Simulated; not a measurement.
# CsV3: one candidate structure

Aim: relax CsV3 from this start, Li3N type (P6/mmm, No. 191), and see where it ends.

Computed with an electronic-structure code (DFT PBE, scalar-relativistic, plane waves, PAW, unless a step's input says otherwise).

2 further runs of the same task are left out: 2 that didn't finish.

## 1. Starting point

Symmetry: P6/mmm, No. 191, hexagonal system. Conventional cell: a = 4.585 Å, b = 4.585 Å, c = 4.839 Å, α = 90.00°, β = 90.00°, γ = 120.00°. Cs (site symmetry 6/mmm) is surrounded by 8 V at 2.42 to 2.65 Å. V (site symmetry 6/mmm) has 2 Cs at 2.42 Å as nearest neighbours. V (site symmetry -6m2) is surrounded by 3 Cs at 2.65 Å and 3 V at 2.65 Å.

Coordinates:

```cif
data_structure
_symmetry_space_group_name_H-M 'P 1'
_symmetry_Int_Tables_number 1
_cell_length_a 4.5848
_cell_length_b 4.5848
_cell_length_c 4.8387
_cell_angle_alpha 90.000
_cell_angle_beta 90.000
_cell_angle_gamma 120.000
_cell_volume 88.08
loop_
_atom_site_label
_atom_site_type_symbol
_atom_site_fract_x
_atom_site_fract_y
_atom_site_fract_z
_atom_site_occupancy
Cs1 Cs 0.00000 0.00000 0.00000 1
V1 V 0.00000 0.00000 0.50000 1
V2 V 0.33333 0.66667 0.00000 1
V3 V 0.66667 0.33333 0.00000 1
```

## 2. A first look at the start

Contents of input.yaml:

```yaml
crystal:
  lattice:
    - [4.5847570361, 0.0, 0.0]
    - [-2.292378518, 3.9705160635, 0.0]
    - [0.0, 0.0, 4.8387352864]
  atoms:
    - { symbol: Cs, position: [0.0, 0.0, 0.0] }
    - { symbol: V, position: [0.0, 0.0, 0.5], spin: 2.0 }
    - { symbol: V, position: [0.3333333333, 0.6666666667, 0.0], spin: 2.0 }
    - { symbol: V, position: [0.6666666667, 0.3333333333, 0.0], spin: 2.0 }
basis:
  ecutwfc: 420
kpoints:
  mp_grid: { grid: [6, 6, 4] }
hamiltonian:
  xc: pbe
scf:
  occupations: { method: gaussian, width: 0.1 }
  lower_state_search: "off"
output:
  forces: true
  stress: true
  eigenvalues: true
  populations: true
magnetization:
  spin_polarized: true
```

Started as:

```console
dft run input.yaml --threads 1 --pin off --max-ram 2560MiB --backend cpu --events-out ev --progress --plain --runs-dir out
```

Standard output (excerpt; [...] marks lines left out):

```text
Warning: RAYON_NUM_THREADS=1 ignored (pool sized by the plan → 1); use --threads N
[...]
Pseudopotentials: kind: paw
Pseudopotential: Cs, paw, valence charge 9, recommended cutoff 420 eV (normal), Cs.paw
Pseudopotential: V, paw, valence charge 13, recommended cutoff 420 eV (normal), V.paw
Functional definition: PBE
[...]
Crystal: 4 atoms, lattice volume = 88.084 Å³
Basis set: ecut = 420 eV, 1727 PW (Γ), exchange–correlation on 64×64×72 points (8 copies of the dense FFT grid, shifted against one another)
Bands: 33, of which v1, the nominal top of the filled ones, is band 24 counted from 1 (23 counted from 0)
Symmetry: 24 space group operations
Space group: P6/mmm (ITA 191), of the structure as read, at distance tolerance 4.4e-5 Å
Magnetic group: BNS 191.233 (UNI 1463), of the structure as read, at distance tolerance 4.4e-5 Å
k-points: 21 of 144
[...]
Starting moments: Σ|m| = 6 μB on 3 of 4 sites
[...]
SCF iter   1: F=—  HF=-14397.531458 eV  |F-HF|=—  |Δ(HF+E_count)|=         —  Δρ=6.77e-2 (↑6.77e-2 ↓6.60e-2)  dr2=1.84e1  dr2_m=1.83e0  M=4.009 μB ∫|m|=4.013 μB  β_m=0.30  ethr=3.10e-3  ⟨swp⟩=5.3  Hψ=5376  notcnv=0
[...]
spin=Collinear: Kerker preconditioning applied to the charge; magnetization (m = ρ↑ − ρ↓) channel mixes plain (no charge-response kernel on spin).
[...]
SCF converged after 24 iterations
an eigenvalue changed by more than its tolerance at an iteration that met the thresholds in force, so the SCF went on 1 time: the last check found none over its tolerance
Magnetization: 2.0024 μB (25.0012 up, 22.9988 down)
Absolute magnetization: 3.3390 μB (∫|ρ↑−ρ↓|, with the PAW one-centre terms)
Spin contamination: 0.5340 ħ² per cell (⟨S²⟩ above its minimum at these occupations)
Per-site moments (μB) at R_I (Å): [(0.022202868452088756, 0.9979891528200001), (2.051278286644481, 0.9979891528200001), (-0.258340664041964, 1.0918919174545314), (-0.25834066404196404, 1.0918919174545314)]
Free energy (F): -14396.975332 eV
[...]
E sigma→0 (E₀):  -14396.958376 eV
Entropy (-TS):   -0.033912 eV (-8.478 meV/atom)
Fermi energy:    11.162943 eV
[...]
--- Forces (eV/Å), atoms counted from 1 ---
  atom   1  Cs     0.00000000    -0.00000000     0.00000000
  atom   2  V      0.00000000     0.00000000     0.00000000
  atom   3  V     -0.00000000    -0.00000000     0.00000000
  atom   4  V      0.00000000     0.00000000    -0.00000000
[...]
--- Stress (GPa, compression-positive) ---
       -1.253913       0.000000       0.000000
        0.000000      -1.253913       0.000000
        0.000000       0.000000       7.977659
  P = ⅓ Tr σ = 1.8233 GPa (18.233 kbar)
--- Band table (eV; the first three rows and the last of 42) ---
[...]
--- Löwdin populations: 4 sites ---
  site symbol       q [e]    m [muB]
     0     Cs      7.5902    -0.0090
     1      V     12.8542     2.6605
     2      V     13.0704    -0.3508
     3      V     13.0704    -0.3508
  spilling = 0.029475 (of n_electrons = 48.000000)
```

Run time: 22 s. Hardware: 1 thread of Arm Neoverse V1, shared host; peak memory 0.42 GiB.

Per atom:

| atom | moment in the atom's sphere (μB) | Löwdin electrons |
| --- | --- | --- |
| Cs1 | 0.02 | 7.59 |
| V2 | 2.05 | 12.85 |
| V3 | -0.26 | 13.07 |
| V4 | -0.26 | 13.07 |

The Löwdin counts miss 1.41 of the 48 electrons, which the atomic orbitals do not span, so they are no charges.

From the probe: pressure 1.8 GPa, largest force 0.00 eV/Å, gap on this mesh none (metal). The gap decides the next run's mesh: 12×12×10 points.

## 3. Full relaxation

Contents of input.yaml:

```yaml
crystal:
  lattice:
    - [4.5847570361, 0.0, 0.0]
    - [-2.292378518, 3.9705160635, 0.0]
    - [0.0, 0.0, 4.8387352864]
  atoms:
    - { symbol: Cs, position: [0.0, 0.0, 0.0] }
    - { symbol: V, position: [0.0, 0.0, 0.5], spin: 2.26 }
    - { symbol: V, position: [0.3333333333, 0.6666666667, 0.0], spin: -0.28 }
    - { symbol: V, position: [0.6666666667, 0.3333333333, 0.0], spin: -0.28 }
basis:
  ecutwfc: 420
kpoints:
  mp_grid: { grid: [12, 12, 10] }
hamiltonian:
  xc: pbe
scf:
  occupations: { method: gaussian, width: 0.1 }
output:
  forces: true
  stress: true
  eigenvalues: true
  populations: true
magnetization:
  spin_polarized: true
relax:
  adjacent_minimum: "off"
  f_tol: 0.01
  max_steps: 80
  cell: { stress_tol: 0.05 }
```

Started as:

```console
dft run input.yaml --threads 1 --pin off --max-ram 2560MiB --backend cpu --events-out ev --progress --plain --runs-dir out
```

Standard output:

```text
Warning: RAYON_NUM_THREADS=1 ignored (pool sized by the plan → 1); use --threads N
Engine: dft, aarch64-unknown-linux-gnu
[... 4 set-up lines as earlier in the session ...]
  parameter kappa = 0.804
  parameter beta = 0.06672455060314922
  exchange = pbe_x(kappa = kappa, mu = beta*pi^2/3)
  correlation = pbe_c(beta = beta)
Crystal: 4 atoms, lattice volume = 88.084 Å³
Basis set: ecut = 420 eV, 1727 PW (Γ), exchange–correlation on 64×64×72 points (8 copies of the dense FFT grid, shifted against one another)
Bands: 31, of which v1, the nominal top of the filled ones, is band 24 counted from 1 (23 counted from 0)
[... 2 set-up lines as earlier in the session ...]
Magnetic group: BNS 191.233 (UNI 1463), of the structure as read, at distance tolerance 4.4e-5 Å
k-points: 114 of 1440
Non-local potential: Cs, projectors of the file, l = 0: 3, l = 1: 2, l = 2: 2, l = 3: 2
Non-local potential: V, projectors of the file, l = 0: 3, l = 1: 2, l = 2: 3, l = 3: 1
PAW form: soft (Blöchl's): semilocal exchange-correlation on the pseudo side does not see the compensation charge
PAW one-centre angular grid: Cs, 194 points (default); XC on 64 Gauss nodes
PAW one-centre angular grid: V, 590 points (default); XC on 64 Gauss nodes
Initial density: superposition of atomic densities (chi_scale 0.1, normalization cell, long waves kept (reshape's long-wave potential 0.00 eV rms))
Starting moments: Σ|m| = 2.82 μB on 3 of 4 sites
Initial wavefunctions: pseudopotential atomic-orbital guess
Functional: x = pbe(κ = 0.804, μ = 0.2195149727645171), c = pbe(β = 0.06672455060314922)
SCF iter   1: F=—  HF=-14394.636517 eV  |F-HF|=—  |Δ(HF+E_count)|=         —  Δρ=2.71e-2 (↑2.71e-2 ↓2.33e-2)  dr2=3.00e0  dr2_m=7.64e-2  M=1.539 μB ∫|m|=2.544 μB  β_m=0.30  ethr=3.10e-3  ⟨swp⟩=5.3  Hψ=26584  notcnv=0
Mixer restart at iter 1: flushing history
preconditioner: auto → Kerker (q_TF=auto, 2.466 Å⁻¹)  [metal: Δε(μ)=0.001 eV  Ē_g=5.579 eV  σ=0.100 eV  W_gap=0.01  n_scr=20 (ndim 8)  ℏωp=18.6 eV  f_vac=0.000  D(μ)=6.23/eV (n_scr^D=70)]
spin=Collinear: Kerker preconditioning applied to the charge; magnetization (m = ρ↑ − ρ↓) channel mixes plain (no charge-response kernel on spin).
SCF iter   2: F=—  HF=-14395.453620 eV  |F-HF|=—  |Δ(HF+E_count)|=   8.17e-1  Δρ=1.89e-2 (↑1.89e-2 ↓1.78e-2)  dr2=2.06e0  dr2_m=2.45e-2  M=1.594 μB ∫|m|=2.598 μB  β_m=0.65  ethr=3.10e-3  ⟨swp⟩=2.0  Hψ=10014  notcnv=0  defer=270
SCF iter   3: F=—  HF=-14397.007162 eV  |F-HF|=—  |Δ(HF+E_count)|=    1.55e0  Δρ=7.55e-3 (↑7.42e-3 ↓7.55e-3)  dr2=2.67e-1  dr2_m=2.81e-3  M=1.765 μB ∫|m|=2.760 μB  β_m=0.65  ethr=3.10e-3  ⟨swp⟩=2.7  Hψ=11980  notcnv=0  defer=268
SCF iter   4: F=—  HF=-14396.925294 eV  |F-HF|=—  |Δ(HF+E_count)|=         —  Δρ=1.20e-2 (↑1.20e-2 ↓6.10e-3)  dr2=9.49e-2  dr2_m=5.95e-2  M=2.018 μB ∫|m|=3.153 μB  β_m=0.65  ethr=5.56e-4  ⟨swp⟩=2.5  Hψ=13146  notcnv=0  defer=239
Mixer restart at iter 4: flushing history
SCF iter   5: F=—  HF=-14396.963939 eV  |F-HF|=—  |Δ(HF+E_count)|=   3.86e-2  Δρ=3.75e-3 (↑3.75e-3 ↓3.34e-3)  dr2=2.40e-2  dr2_m=5.76e-3  M=1.979 μB ∫|m|=3.200 μB  β_m=0.77  ethr=1.98e-4  ⟨swp⟩=2.3  Hψ=10375  notcnv=0  defer=239
SCF iter   6: F=—  HF=-14396.985158 eV  |F-HF|=—  |Δ(HF+E_count)|=   2.12e-2  Δρ=2.79e-3 (↑2.79e-3 ↓1.85e-3)  dr2=1.03e-2  dr2_m=2.85e-3  M=1.963 μB ∫|m|=3.296 μB  β_m=0.75  ethr=5.00e-5  ⟨swp⟩=2.0  Hψ=12538  notcnv=0  defer=240
SCF iter   7: F=—  HF=-14396.982794 eV  |F-HF|=—  |Δ(HF+E_count)|=   2.36e-3  Δρ=1.42e-3 (↑1.42e-3 ↓8.85e-4)  dr2=2.95e-3  dr2_m=6.26e-4  M=1.920 μB ∫|m|=3.321 μB  β_m=0.87  ethr=2.14e-5  ⟨swp⟩=2.0  Hψ=12049  notcnv=0  defer=240
SCF iter   8: F=—  HF=-14396.983624 eV  |F-HF|=—  |Δ(HF+E_count)|=   8.30e-4  Δρ=6.97e-4 (↑6.97e-4 ↓3.46e-4)  dr2=4.01e-4  dr2_m=1.62e-4  M=1.896 μB ∫|m|=3.355 μB  β_m=0.94  ethr=6.14e-6  ⟨swp⟩=2.0  Hψ=11517  notcnv=0  defer=238
SCF iter   9: F=—  HF=-14396.983846 eV  |F-HF|=—  |Δ(HF+E_count)|=   2.22e-4  Δρ=3.91e-4 (↑1.60e-4 ↓3.91e-4)  dr2=1.37e-4  dr2_m=3.81e-5  M=1.879 μB ∫|m|=3.377 μB  β_m=0.89  ethr=8.36e-7  ⟨swp⟩=2.0  Hψ=11825  notcnv=0  defer=239
SCF iter  10: F=—  HF=-14396.983776 eV  |F-HF|=—  |Δ(HF+E_count)|=   7.09e-5  Δρ=4.04e-4 (↑4.04e-4 ↓1.05e-4)  dr2=3.39e-4  dr2_m=2.15e-5  M=1.873 μB ∫|m|=3.392 μB  β_m=0.90  ethr=2.86e-7  ⟨swp⟩=2.0  Hψ=12082  notcnv=0  defer=238
SCF iter  11: F=—  HF=-14396.983820 eV  |F-HF|=—  |Δ(HF+E_count)|=   4.46e-5  Δρ=9.43e-5 (↑9.43e-5 ↓4.12e-5)  dr2=1.24e-5  dr2_m=2.36e-6  M=1.871 μB ∫|m|=3.393 μB  β_m=0.95  ethr=2.86e-7  ⟨swp⟩=2.0  Hψ=9304  notcnv=0  defer=238
SCF iter  12: F=—  HF=-14396.983807 eV  |F-HF|=—  |Δ(HF+E_count)|=   1.29e-5  Δρ=3.78e-5 (↑3.78e-5 ↓1.06e-5)  dr2=2.44e-6  dr2_m=2.84e-7  M=1.870 μB ∫|m|=3.393 μB  β_m=0.97  ethr=2.57e-8  ⟨swp⟩=2.0  Hψ=10422  notcnv=0  defer=238
SCF iter  13: F=—  HF=-14396.983808 eV  |F-HF|=—  |Δ(HF+E_count)|=   3.53e-7  Δρ=1.84e-5 (↑1.84e-5 ↓3.20e-6)  dr2=4.65e-7  dr2_m=7.41e-8  M=1.870 μB ∫|m|=3.393 μB  β_m=0.98  ethr=5.08e-9  ⟨swp⟩=2.0  Hψ=8457  notcnv=0  defer=238
SCF iter  14: F=—  HF=-14396.983808 eV  |F-HF|=—  |Δ(HF+E_count)|=   3.21e-8  Δρ=3.24e-6 (↑3.24e-6 ↓1.38e-6)  dr2=1.26e-8  dr2_m=3.14e-9  M=1.870 μB ∫|m|=3.393 μB  β_m=0.99  ethr=9.70e-10  ⟨swp⟩=2.0  Hψ=8980  notcnv=0  defer=238
iter 15 did not close the SCF: its close was put off until two iterations running show no level that it waits for move by more than its bar (scf_convergence_deferred on its scf_iter line)
SCF iter  15: F=-14396.983808 eV  HF=-14396.983808 eV  |F-HF|=2.94e-8  |Δ(HF+E_count)|=   4.83e-9  Δρ=4.55e-6 (↑4.55e-6 ↓6.66e-7)  dr2=3.24e-8  dr2_m=3.70e-9  M=1.870 μB ∫|m|=3.393 μB  β_m=1.00  ethr=2.62e-11  ⟨swp⟩=5.8  Hψ=21629  notcnv=0
iter 16 did not close the SCF: its close was put off until two iterations running show no level that it waits for move by more than its bar (scf_convergence_deferred on its scf_iter line)
SCF iter  16: F=-14396.983808 eV  HF=-14396.983808 eV  |F-HF|=3.76e-8  |Δ(HF+E_count)|=  4.29e-10  Δρ=3.94e-6 (↑3.94e-6 ↓1.31e-6)  dr2=4.02e-8  dr2_m=2.16e-9  M=1.870 μB ∫|m|=3.393 μB  β_m=1.00  ethr=2.62e-11  ⟨swp⟩=1.4  Hψ=17023  notcnv=0
SCF iter  17: F=-14396.983808 eV  HF=-14396.983808 eV  |F-HF|=6.80e-10  |Δ(HF+E_count)|=   1.45e-9  Δρ=4.76e-7 (↑4.76e-7 ↓2.35e-7)  dr2=7.12e-10  dr2_m=2.33e-11  M=1.870 μB ∫|m|=3.393 μB  ethr=2.62e-11  ⟨swp⟩=1.1  Hψ=15425  notcnv=0
the search or the solves at the SCF's close seem to have found levels that the self-consistency loop had missed (the run counts 1). By its estimate they hold under 1e-12 electrons; where the run keeps them, the occupations were computed again with them
SCF 1 converged in 17 iterations: F = -14396.983808 eV  dr2 = 7.12e-10
relax step   1: F+E_penalty+E_count = -14396.98380756 eV  Δ(F+E_penalty+E_count) = +0.000e0 eV  max|allowed force component| = 2.325e-16 eV/Å  Δτ_max = 0.0000 Å  P = +1.913 GPa  Ω = 88.084 Å³  (17 SCF iters, dr2 threshold 1.00e-7 eV, accepted)
[... from here on, the SCF cycles and remarks between the steps are left out ...]
relax step   2: F+E_penalty+E_count = -14397.08906392 eV  Δ(F+E_penalty+E_count) = -1.053e-1 eV  max|allowed force component| = 1.232e-16 eV/Å  Δτ_max = 0.0000 Å  P = +1.338 GPa  Ω = 90.348 Å³  energy of the carried Pulay correction = -3.975e-4 eV  (10 SCF iters, dr2 threshold 4.00e-7 eV, accepted)
relax step   3: F+E_penalty+E_count = -14397.11044217 eV  Δ(F+E_penalty+E_count) = -2.138e-2 eV  max|allowed force component| = 1.596e-16 eV/Å  Δτ_max = 0.0000 Å  P = +0.380 GPa  Ω = 92.949 Å³  energy of the carried Pulay correction = -8.567e-4 eV  (10 SCF iters, dr2 threshold 4.00e-7 eV, accepted)
relax step   4: F+E_penalty+E_count = -14397.11195711 eV  Δ(F+E_penalty+E_count) = -1.515e-3 eV  max|allowed force component| = 1.515e-16 eV/Å  Δτ_max = 0.0000 Å  P = +0.002 GPa  Ω = 94.027 Å³  energy of the carried Pulay correction = -1.044e-3 eV  (9 SCF iters, dr2 threshold 4.00e-7 eV, accepted)
relax step   5: F+E_penalty+E_count = -14397.11363111 eV  Δ(F+E_penalty+E_count) = -1.674e-3 eV  max|allowed force component| = 1.550e-16 eV/Å  Δτ_max = 0.0000 Å  P = +0.031 GPa  Ω = 94.027 Å³  stress off target by 7.35e-2 GPa  SCF on the basis re-selected at this cell (its energy is not comparable with the rows above)  (11 SCF iters)
relax step   6: F+E_penalty+E_count = -14397.11363362 eV  Δ(F+E_penalty+E_count) = -2.504e-6 eV  max|allowed force component| = 1.018e-16 eV/Å  Δτ_max = 0.0000 Å  P = +0.002 GPa  Ω = 94.126 Å³  energy of the carried Pulay correction = -1.650e-5 eV  (8 SCF iters, dr2 threshold 1.35e-8 eV, accepted)
relax step   7: F+E_penalty+E_count = -14397.11364816 eV  Δ(F+E_penalty+E_count) = -1.454e-5 eV  max|allowed force component| = 7.864e-17 eV/Å  Δτ_max = 0.0000 Å  P = +0.002 GPa  Ω = 94.126 Å³  stress off target by 5.87e-3 GPa  SCF on the basis re-selected at this cell (its energy is not comparable with the rows above)  (6 SCF iters)
basis re-selected at this cell: Δ(F+E_penalty+E_count) = -1.454e-5 eV, ΔP = -0.000 GPa vs the last step (what re-selecting the basis moved, of the pressure what is left beyond the Pulay correction that the steps carried, after the strain that the cell walked since its last selection, with what the two solves' SCF thresholds leave and, on support functions, any second-order correction that the steps lacked; it is no measure of the basis error at this ecutwfc). This SCF's stress stands 5.87e-3 GPa from its target on what of the cell is left free (relax.cell.stress_tol is 5.00e-2 GPa) and its largest allowed force component is 7.86e-17 eV/Å (relax.f_tol is 1.00e-2 eV/Å): within both
SCF converged after 6 iterations
Magnetization: 2.1507 μB (25.0754 up, 22.9246 down)
Absolute magnetization: 4.0561 μB (∫|ρ↑−ρ↓|, with the PAW one-centre terms)
Spin contamination: 0.7394 ħ² per cell (⟨S²⟩ above its minimum at these occupations)
Per-site moments (μB) at R_I (Å): [(0.021199108959923607, 1.0644784367406765), (2.4641886441494507, 1.0644784367406765), (-0.3665000595819255, 1.0929016789896493), (-0.3665000595819253, 1.0929016789896493)]
Free energy (F): -14397.113648 eV
Harris-Foulkes:  -14397.113648 eV  (|F-HF|=1.46e-11)
Internal energy: -14397.081234 eV  (E = F + TS)
E sigma→0 (E₀):  -14397.097441 eV
Entropy (-TS):   -0.032415 eV (-8.104 meV/atom)
Fermi energy:    10.212828 eV
--- Per-component energies (eV) ---
  E_band       = -702.230980
  E_kinetic    = 1157.242890
  E_local      = -4737.525638  (includes V_loc(G=0)·N_el)
  E_nonlocal   = -89.369182
  E_hartree    = 2107.805026
  E_xc         = -562.153075
  E_vxc        = -618.590339  (∫ρ·V_xc dr)
  E_paw        = -8415.401327  (= ΣΔE_a)
  E_vpaw       = -629.599576  (= ΣTr[D̂ρ^β])
  E_aug_tail   = 0.000810  (compensation charges beyond the density's cutoff)
  E_ewald      = -3857.680738
  E_smearing   = -0.032415  (= −TS)
  E_closure    = 0.000000  (closes the sum)
  Σ components = -14397.113648   (vs F -14397.113648, Δ=0.00e0)
--- Forces (eV/Å), atoms counted from 1 ---
  atom   1  Cs    -0.00000000     0.00000000     0.00000000
  atom   2  V     -0.00000000     0.00000000     0.00000000
  atom   3  V      0.00000000    -0.00000000     0.00000000
  atom   4  V     -0.00000000     0.00000000    -0.00000000
  max |Σ_I F_I| component: 1.85e-17 eV/Å
--- Stress (GPa, compression-positive) ---
        0.000170      -0.000000      -0.000000
       -0.000000       0.000170      -0.000000
       -0.000000      -0.000000       0.005872
  P = ⅓ Tr σ = 0.0021 GPa (0.021 kbar)
--- Band table (eV; the first three rows and the last of 228) ---
  k-point 0 ↑: bands = ["-54.7167", "-53.6254", "-53.5203", "-28.7528", "-28.5851", "-28.5851", "-27.6555", "-27.6555", "-27.5261", "-27.4389", "-27.3141", "-27.3141", "-13.1007", "-0.4521", "-0.4521", "-0.1446", "6.8410", "8.1762", "8.7552", "8.7552", "9.4304", "9.4304", "9.8615", "9.8615", "9.9797", "10.2353", "10.2353", "11.5660", "11.5776", "11.5776", "12.6536"]
[... 3 lines left out ...]
--- Relaxed structure (5 steps of the walk, 5 accepted, 2 SCFs on fresh bases) ---
  F+E_penalty+E_count = -14397.11364816 eV   max|allowed force component| = 7.864e-17 eV/Å   (the final SCF, on the basis selected at the relaxed cell)
  cell:  # Å, volume = 94.1259 Å³
    - [4.588996934999768, -2.8894111300084813e-11, 5.7304407014491924e-18]
    - [-2.294498467474861, 3.9741879236131736, -2.86522035069335e-18]
    - [6.0478855062970546e-18, -9.948728444036956e-34, 5.1611075720760065]
  atoms:
    - { symbol: Cs, position: [5.250905143979193e-35, 3.81792400884771e-46, 0.0] }
    - { symbol: V, position: [-9.62964972193618e-35, -7.680082462503761e-35, 0.5] }
    - { symbol: V, position: [0.33333333333333337, 0.6666666666666669, -2.2745438968586983e-34] }
    - { symbol: V, position: [0.6666666666666669, 0.3333333333333333, 1.925929944387236e-34] }
--- Löwdin populations: 4 sites ---
  site symbol       q [e]    m [muB]
     0     Cs      7.7108    -0.0083
     1      V     12.7388     3.0888
     2      V     13.0749    -0.4883
     3      V     13.0749    -0.4883
  spilling = 0.029179 (of n_electrons = 48.000000)
```

It took 6.6 min on 1 thread of Arm Neoverse V1, shared host; peak memory 0.75 GiB.

The steps of the relaxation:

| step | energy from step 1 (eV/cell) | largest force component (eV/Å) | pressure (GPa) | volume (Å³) |
| --- | --- | --- | --- | --- |
| 1 | 0.0000 | 0.0000 | 1.91 | 88.08 |
| 2 | -0.1053 | 0.0000 | 1.34 | 90.35 |
| 3 | -0.1266 | 0.0000 | 0.38 | 92.95 |
| 4 | -0.1281 | 0.0000 | 0.00 | 94.03 |
| 5 | -0.1298 | 0.0000 | 0.03 | 94.03 |
| 6 | -0.1298 | 0.0000 | 0.00 | 94.13 |
| 7 | -0.1298 | 0.0000 | 0.00 | 94.13 |

Step 1 is the start. Steps 5, 7 each repeat the geometry before them on a plane-wave basis chosen anew, so the energy can jump there without any move.

|  | before | after | change |
| --- | --- | --- | --- |
| a (Å) | 4.585 | 4.589 | +0.1 % |
| b (Å) | 4.585 | 4.589 | +0.1 % |
| c (Å) | 4.839 | 5.161 | +6.7 % |
| volume (Å³/atom) | 22.02 | 23.53 | +6.9 % |
| shortest distance (Å) | 2.419 | 2.581 | +6.7 % |
| space group (0.01 Å) | P6/mmm | P6/mmm | same |

The run keeps the 24 symmetry operations of the start, so it could not have lowered the symmetry.

Per atom:

| atom | moment in the atom's sphere (μB) | Löwdin electrons |
| --- | --- | --- |
| Cs1 | 0.02 | 7.71 |
| V2 | 2.46 | 12.74 |
| V3 | -0.37 | 13.07 |
| V4 | -0.37 | 13.07 |

The Löwdin counts miss 1.40 of the 48 electrons, which the atomic orbitals do not span, so they are no charges.

[end of part 1 of 2]
